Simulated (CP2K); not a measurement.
# CH6FGeNO (SMILES [OH][GeH2][NH]CF): GFN0-xTB

Aim: the energy change on altering one bond length of CH6FGeNO at GFN0-xTB, from 2 runs. 

The results are computed with CP2K 2026.2.

3 further runs of the same task are left out: 2 that didn't finish, 1 set aside as unsound or not needed.

## Step 1: The molecule

CH6FGeNO has 11 atoms, charge 0, and is taken as a singlet. As SMILES, `[OH][GeH2][NH]CF`. The shape is that of a PBE0-D4/def2-TZVP optimisation. This is one conformer, not always the lowest.

Bond lengths: O1–Ge2 1.777 Å, Ge2–N3 1.845 Å, N3–C4 1.400 Å, C4–F5 1.416 Å, O1–H6 0.962 Å, Ge2–H7 1.538 Å, Ge2–H8 1.529 Å, N3–H9 1.010 Å, C4–H10 1.092 Å, C4–H11 1.093 Å. Some angles: O1–Ge2–N3 111.6°, Ge2–N3–C4 118.5°, N3–C4–F5 112.7°, O1–Ge2–H7 111.1°, O1–Ge2–H8 104.9°, N3–Ge2–H7 104.9°, N3–Ge2–H8 109.4°, Ge2–O1–H6 110.9°, Ge2–N3–H9 115.3°, C4–N3–H9 113.0°.

## Step 2: The energy at GFN0-xTB

The input, molecule.xyz:

```xyz
11

O     -1.352100     1.304500    -1.235200
Ge    -1.312900    -0.175200    -0.252200
N      0.393800    -0.866200    -0.133500
C      1.316700    -0.225300     0.702200
F      1.597600     1.100400     0.292400
H     -0.644600     1.904000    -0.980700
H     -1.723200     0.114800     1.201200
H     -2.210200    -1.164000    -0.996500
H      0.797900    -1.173000    -1.007200
H      2.279000    -0.741800     0.712200
H      0.923200    -0.135000     1.717800
```

The input, mol.inp:

```
&GLOBAL
  PROJECT_NAME mol
  RUN_TYPE ENERGY
  PRINT_LEVEL MEDIUM
&END GLOBAL

&FORCE_EVAL
  METHOD QS
  &DFT
    CHARGE 0
    MULTIPLICITY 1
    &QS
      METHOD XTB
      EPS_DEFAULT 1.0E-10
      &XTB
        GFN_TYPE 0
        CHECK_ATOMIC_CHARGES F
      &END XTB
    &END QS
    &POISSON
      PERIODIC NONE
      POISSON_SOLVER ANALYTIC
    &END POISSON
    &SCF
      SCF_GUESS ATOMIC
      EPS_SCF 1.0E-07
      MAX_SCF 150
      ADDED_MOS 4
      &DIAGONALIZATION
        ALGORITHM STANDARD
      &END DIAGONALIZATION
      &MIXING
        METHOD DIRECT_P_MIXING
        ALPHA 0.4
      &END MIXING
      &SMEAR ON
        METHOD FERMI_DIRAC
        ELECTRONIC_TEMPERATURE [K] 300
      &END SMEAR
    &END SCF
    &PRINT
      &MOMENTS
        PERIODIC F
        REFERENCE COM
        MAX_MOMENT 1
      &END MOMENTS
      &MO ON
        ENERGIES T
        OCCUPATION_NUMBERS T
        NDIGITS 6
        &EACH
          QS_SCF 0
        &END EACH
        ADD_LAST NUMERIC
      &END MO
      &HIRSHFELD OFF
      &END HIRSHFELD
    &END PRINT
  &END DFT
  ! atoms, cell and kinds
  &SUBSYS
    &CELL
      ABC [angstrom] 14.5 13.1 13
      PERIODIC NONE
    &END CELL
    &TOPOLOGY
      COORD_FILE_NAME molecule.xyz
      COORD_FILE_FORMAT XYZ
      &CENTER_COORDINATES
      &END CENTER_COORDINATES
    &END TOPOLOGY
  &END SUBSYS
&END FORCE_EVAL
```

Started as:

```bash
$ OMP_NUM_THREADS=1 cp2k.psmp -i mol.inp > mol.out 2>&1
```

Output:

```text
CP2K| version string:                                       CP2K version 2026.2
 CP2K| Input file name                                                   mol.inp

 GLOBAL| Basis set file name                                           BASIS_SET
 GLOBAL| Potential file name                                           POTENTIAL
 GLOBAL| Coordinate file name                                       molecule.xyz
 GLOBAL| Method name                                                        CP2K
 GLOBAL| Project name                                                        mol
 GLOBAL| Run type                                                         ENERGY
 GLOBAL| FFT library                                                       FFTW3
 GLOBAL| Diagonalization library                                       ScaLAPACK
 GLOBAL| Global print level                                               MEDIUM
 GLOBAL| Total number of message passing processes                             1
 GLOBAL| Number of threads for this process                                    1
 GLOBAL| CPU model name                          Intel(R) Xeon(R) Platinum 8488C

 CELL| Volume [angstrom^3]:                                          2469.350000
 CELL| Vector a [angstrom]:      14.500     0.000     0.000   |a| =    14.500000
 CELL| Vector b [angstrom]:       0.000    13.100     0.000   |b| =    13.100000
 CELL| Vector c [angstrom]:       0.000     0.000    13.000   |c| =    13.000000
 CELL| Angle (b,c), alpha [degree]:                                    90.000000
 CELL| Angle (a,c), beta  [degree]:                                    90.000000
 CELL| Angle (a,b), gamma [degree]:                                    90.000000
 CELL| Numerically orthorhombic:                                             YES
 CELL| Periodicity                                                          NONE

 GENERATE|  Preliminary Number of Bonds generated:                             0
 GENERATE|  Achieved consistency in connectivity generation.

 xTB| Parameter file                                             xTB0_parameters
 xTB| Basis expansion STO-NG                                                   6
 xTB| Basis expansion STO-NG for Hydrogen                                      4
 xTB| Repulsive pair potential accuracy                               0.1000E-09
 xTB| Repulsive enhancement factor                                     -0.090000
 xTB| Halogen interaction potential                                            T
 xTB| Halogen interaction potential cutoff radius                         20.000
 xTB| Nonbonded interactions                                                   F
 xTB| vdW potential type:                                                  DFTD4
 xTB| D4 Dispersion: Parameter                                         dftd3.dat
 xTB| Huckel constants ks kp kd                        2.000     2.487     2.270
 xTB| Huckel constants ksp k2sh                                  2.243     1.124
 xTB| Mataga-Nishimoto exponent                                            2.000
 xTB| Repulsion potential exponent                                         1.500
 xTB| Coordination number scaling kcn(s) kcn(p) kc     0.006    -0.003    -0.005
 xTB| Electronegativity scaling                                            0.000
 xTB| Halogen potential scaling kxr kx2                          1.300     0.440
 xTB| SCC mixer:                                                       NONE
 xTB| tblite accuracy:                                                 1.000E+00
 xTB| tblite SCC mixer damping:                                            0.400
 xTB| tblite SCC mixer iterations:                                           250
 xTB| tblite SCC mixer memory:                                               250
 xTB| tblite SCC mixer solver:                                         GVD
 xTB| tblite SCC mixer omega0:                                         1.000E-02
 xTB| tblite SCC mixer min weight:                                     1.000E+00
 xTB| tblite SCC mixer max weight:                                     1.000E+05
 xTB| tblite SCC mixer weight factor:                                  1.000E-02

 vdW POTENTIAL|                                                   Pair Potential
 vdW POTENTIAL|          DFT-D4(Version 4.0)
 vdW POTENTIAL|          see
 vdW POTENTIAL|          E. Caldeweyher et al, PCCP 22: 8499 (2020)
 vdW POTENTIAL|          E. Caldeweyher et al, JCP 150: 154122 (2019)
 vdW POTENTIAL|          E. Caldeweyher et al, JCP 147: 034112 (2017)

 ATOMIC KIND INFORMATION

  1. Atomic kind: O                                     Number of atoms:       1

     Orbital Basis Set                                             Oxygen_STO-6G

       Number of orbital shell sets:                                           2
       Number of orbital shells:                                               2
       Number of primitive Cartesian functions:                               12
       Number of Cartesian basis functions:                                    4
       Number of spherical basis functions:                                    4
       Norm type:                                                              2

     AE Potential information for                                         Oxygen
       Gaussian exponent of the core charge distribution:               3.753049
       Electronic configuration (s p d ...):                       2   4   0   0

  2. Atomic kind: Ge                                    Number of atoms:       1

     Orbital Basis Set                                          Germanium_STO-6G

       Number of orbital shell sets:                                           3
       Number of orbital shells:                                               3
       Number of primitive Cartesian functions:                               18
       Number of Cartesian basis functions:                                   10
       Number of spherical basis functions:                                    9
       Norm type:                                                              2

     AE Potential information for                                      Germanium
       Gaussian exponent of the core charge distribution:               1.343725
       Electronic configuration (s p d ...):                       2   2   0   0

  3. Atomic kind: N                                     Number of atoms:       1

     Orbital Basis Set                                           Nitrogen_STO-6G

       Number of orbital shell sets:                                           2
       Number of orbital shells:                                               2
       Number of primitive Cartesian functions:                               12
       Number of Cartesian basis functions:                                    4
       Number of spherical basis functions:                                    4
       Norm type:                                                              2

     AE Potential information for                                       Nitrogen
       Gaussian exponent of the core charge distribution:               3.555556
       Electronic configuration (s p d ...):                       2   3   0   0

  4. Atomic kind: C                                     Number of atoms:       1

     Orbital Basis Set                                             Carbon_STO-6G

       Number of orbital shell sets:                                           2
       Number of orbital shells:                                               2
       Number of primitive Cartesian functions:                               12
       Number of Cartesian basis functions:                                    4
       Number of spherical basis functions:                                    4
       Norm type:                                                              2

     AE Potential information for                                         Carbon
       Gaussian exponent of the core charge distribution:               3.373250
       Electronic configuration (s p d ...):                       2   2   0   0

  5. Atomic kind: F                                     Number of atoms:       1

     Orbital Basis Set                                           Fluorine_STO-6G

       Number of orbital shell sets:                                           2
       Number of orbital shells:                                               2
       Number of primitive Cartesian functions:                               12
       Number of Cartesian basis functions:                                    4
       Number of spherical basis functions:                                    4
       Norm type:                                                              2

     AE Potential information for                                       Fluorine
       Gaussian exponent of the core charge distribution:               3.858025
       Electronic configuration (s p d ...):                       2   5   0   0

  6. Atomic kind: H                                     Number of atoms:       6

     Orbital Basis Set                                           Hydrogen_STO-4G

       Number of orbital shell sets:                                           2
       Number of orbital shells:                                               2
       Number of primitive Cartesian functions:                               16
       Number of Cartesian basis functions:                                    2
       Number of spherical basis functions:                                    2
       Norm type:                                                              2

     AE Potential information for                                       Hydrogen
       Gaussian exponent of the core charge distribution:              12.500000
       Electronic configuration (s p d ...):                       1   0   0   0

 MOLECULE KIND INFORMATION

 All atoms are their own molecule, skipping detailed information

 TOTAL NUMBERS AND MAXIMUM NUMBERS

  Total number of            - Atomic kinds:                                   6
                             - Atoms:                                         11
                             - Shell sets:                                    23
                             - Shells:                                        23
                             - Primitive Cartesian functions:                162
                             - Cartesian basis functions:                     38
                             - Spherical basis functions:                     37

  Maximum angular momentum of the orbital basis functions:                     2

 MODULE QUICKSTEP: ATOMIC COORDINATES IN ANGSTROM

   Atom Kind Element         X             Y             Z       Z(eff)     Mass
      1    1 O     8      5.863500      7.489000      5.023500   6.0000  15.9994
      2    2 Ge   32      5.902700      6.009300      6.006500   4.0000  72.6400
      3    3 N     7      7.609400      5.318300      6.125200   5.0000  14.0067
[... 7 lines of this table left out ...]
     11    6 H     1      8.138800      6.049500      7.976500   1.0000   1.0079

                        added MOs                                         4    0
                        --------------------------------------------------------
                        Smear method:                                FERMI_DIRAC
                        Electronic temperature [K]:                        300.0
                        Electronic temperature [a.u.]:                  9.50E-04
                        Accuracy threshold:                             1.00E-10
                        --------------------------------------------------------
                        No outer SCF

 PW_GRID| Information for grid number                                          1
 PW_GRID| Cutoff [a.u.]                                                      1.0
 PW_GRID| spherical cutoff:                                                   NO
 PW_GRID|   Bounds   1             -7       7                Points:          15
 PW_GRID|   Bounds   2             -6       5                Points:          12
 PW_GRID|   Bounds   3             -6       5                Points:          12
 PW_GRID| Volume element (a.u.^3)   7.715         Volume (a.u.^3)     16664.0000
 PW_GRID| Grid span                                                    FULLSPACE

 POISSON| Solver                                                        ANALYTIC
 POISSON| Periodicity                                                       NONE

 EEQ| Molecular solver time[s]                                             0.000

 Extrapolation method: initial_guess

 Number of electrons:                                                         32
 Number of occupied orbitals:                                                 16
 Number of molecular orbitals:                                                20

 Number of orbital functions:                                                 37
 Number of independent orbital functions:                                     37

 MO| EIGENVALUES AND OCCUPATION NUMBERS
 MO|
 MO|  Index      Eigenvalue [a.u.]        Eigenvalue [eV]             Occupation
 MO|      1              -0.811560             -22.083674               2.000000
 MO|      2              -0.700952             -19.073861               2.000000
 MO|      3              -0.685825             -18.662244               2.000000
[... 16 lines of this table left out ...]
 MO|     20              -0.121591              -3.308647               0.000000
 MO| Sum:                                                              32.000000
 MO| E(Fermi):           -0.217768 a.u.         -5.925772 eV
 MO| Band gap:            0.243406 a.u.          6.623404 eV

 Diagonalization                       Time:      0.00            -17.5860884916
  Core Hamiltonian energy:                                    -17.45878344898797
  Repulsive potential energy:                                   0.10033719919494
  SRB Correction energy:                                       -0.02447496842582
  Charge equilibration energy:                                 -0.22460204693464
  Dispersion energy:                                           -0.00304019489618
  Electronic entropic energy:                                  -0.00000000000000
  Fermi energy:                                                -0.21776811274572

  Total energy:                                               -17.58608849162385

 MULLIKEN POPULATION ANALYSIS

  # Atom   Element   Kind        Atomic population                    Net charge
       1     O          1                 6.348387                     -0.348387
       2     Ge         2                 3.297025                      0.702975
       3     N          3                 5.568447                     -0.568447
[... 7 lines of this table left out ...]
      11     H          6                 1.046267                     -0.046267
 # Total charge                          32.000000                     -0.000000

 TB_DIPOLE| Dipole type                                             non-periodic
 TB_DIPOLE| Ref. Point [Bohr]      12.74406555      11.86295958      11.48485083
 TB_DIPOLE| Moment [a.u.]          -0.24156280      -0.63201380       0.39968807
 TB_DIPOLE| Moment [Debye]         -0.61399133      -1.60641869       1.01590564
 TB_DIPOLE| Derivative [a.u.]       0.00000000       0.00000000       0.00000000

 MO| EIGENVALUES AND OCCUPATION NUMBERS
 MO|
 MO|  Index      Eigenvalue [a.u.]        Eigenvalue [eV]             Occupation
 MO|      1              -0.811560             -22.083674               2.000000
 MO|      2              -0.700952             -19.073861               2.000000
 MO|      3              -0.685825             -18.662244               2.000000
[... 16 lines of this table left out ...]
 MO|     20              -0.121591              -3.308647               0.000000
 MO| Sum:                                                              32.000000
 MO| E(Fermi):           -0.217768 a.u.         -5.925772 eV
 MO| Band gap:            0.243406 a.u.          6.623404 eV

 ENERGY| Total FORCE_EVAL ( QS ) energy [hartree]            -17.586088491623855

 MEMORY| Estimated peak process memory [MiB]                                 188

 -------------------------------------------------------------------------------
 ----                             MULTIGRID INFO                            ----
 -------------------------------------------------------------------------------
 total grid count     :          6806              cutoff [a.u.]            1.00

 -------------------------------------------------------------------------------
 -                                                                             -
 -                                T I M I N G                                  -
 -                                                                             -
 -------------------------------------------------------------------------------
 SUBROUTINE                       CALLS  ASD         SELF TIME        TOTAL TIME
                                MAXIMUM       AVERAGE  MAXIMUM  AVERAGE  MAXIMUM
 CP2K                                 1  1.0    0.004    0.004    0.024    0.024
 qs_init_subsys                       1  2.0    0.003    0.003    0.012    0.012
 qs_energies                          1  2.0    0.000    0.000    0.006    0.006
 parser_read_line                  1378  3.0    0.000    0.000    0.006    0.006
 parser_read_line_low                 7  4.4    0.006    0.006    0.006    0.006
 qs_energies_init_hamiltonians        1  3.0    0.000    0.000    0.002    0.002
 init_scf_run                         1  3.0    0.000    0.000    0.002    0.002
 qs_env_setup                         1  3.0    0.000    0.000    0.002    0.002
 qs_env_rebuild_pw_env                2  3.5    0.000    0.000    0.002    0.002
 pw_env_rebuild                       1  5.0    0.000    0.000    0.002    0.002
 topology_control                     1  2.0    0.000    0.000    0.002    0.002
 scf_env_initial_rho_setup            1  4.0    0.000    0.000    0.002    0.002
 build_gfn0_xtb_matrices              1  4.0    0.001    0.001    0.002    0.002
 calculate_first_density_matrix       1  5.0    0.000    0.000    0.002    0.002
 do_nonscf                            1  3.0    0.000    0.000    0.002    0.002
 -------------------------------------------------------------------------------

 -------------------------------------------------------------------------------
```

It took 0.97 s on 1 thread of Intel Xeon Platinum 8488C (Sapphire Rapids), shared host; peak memory 0.19 GiB.

(Continued in part 2 of 2.)
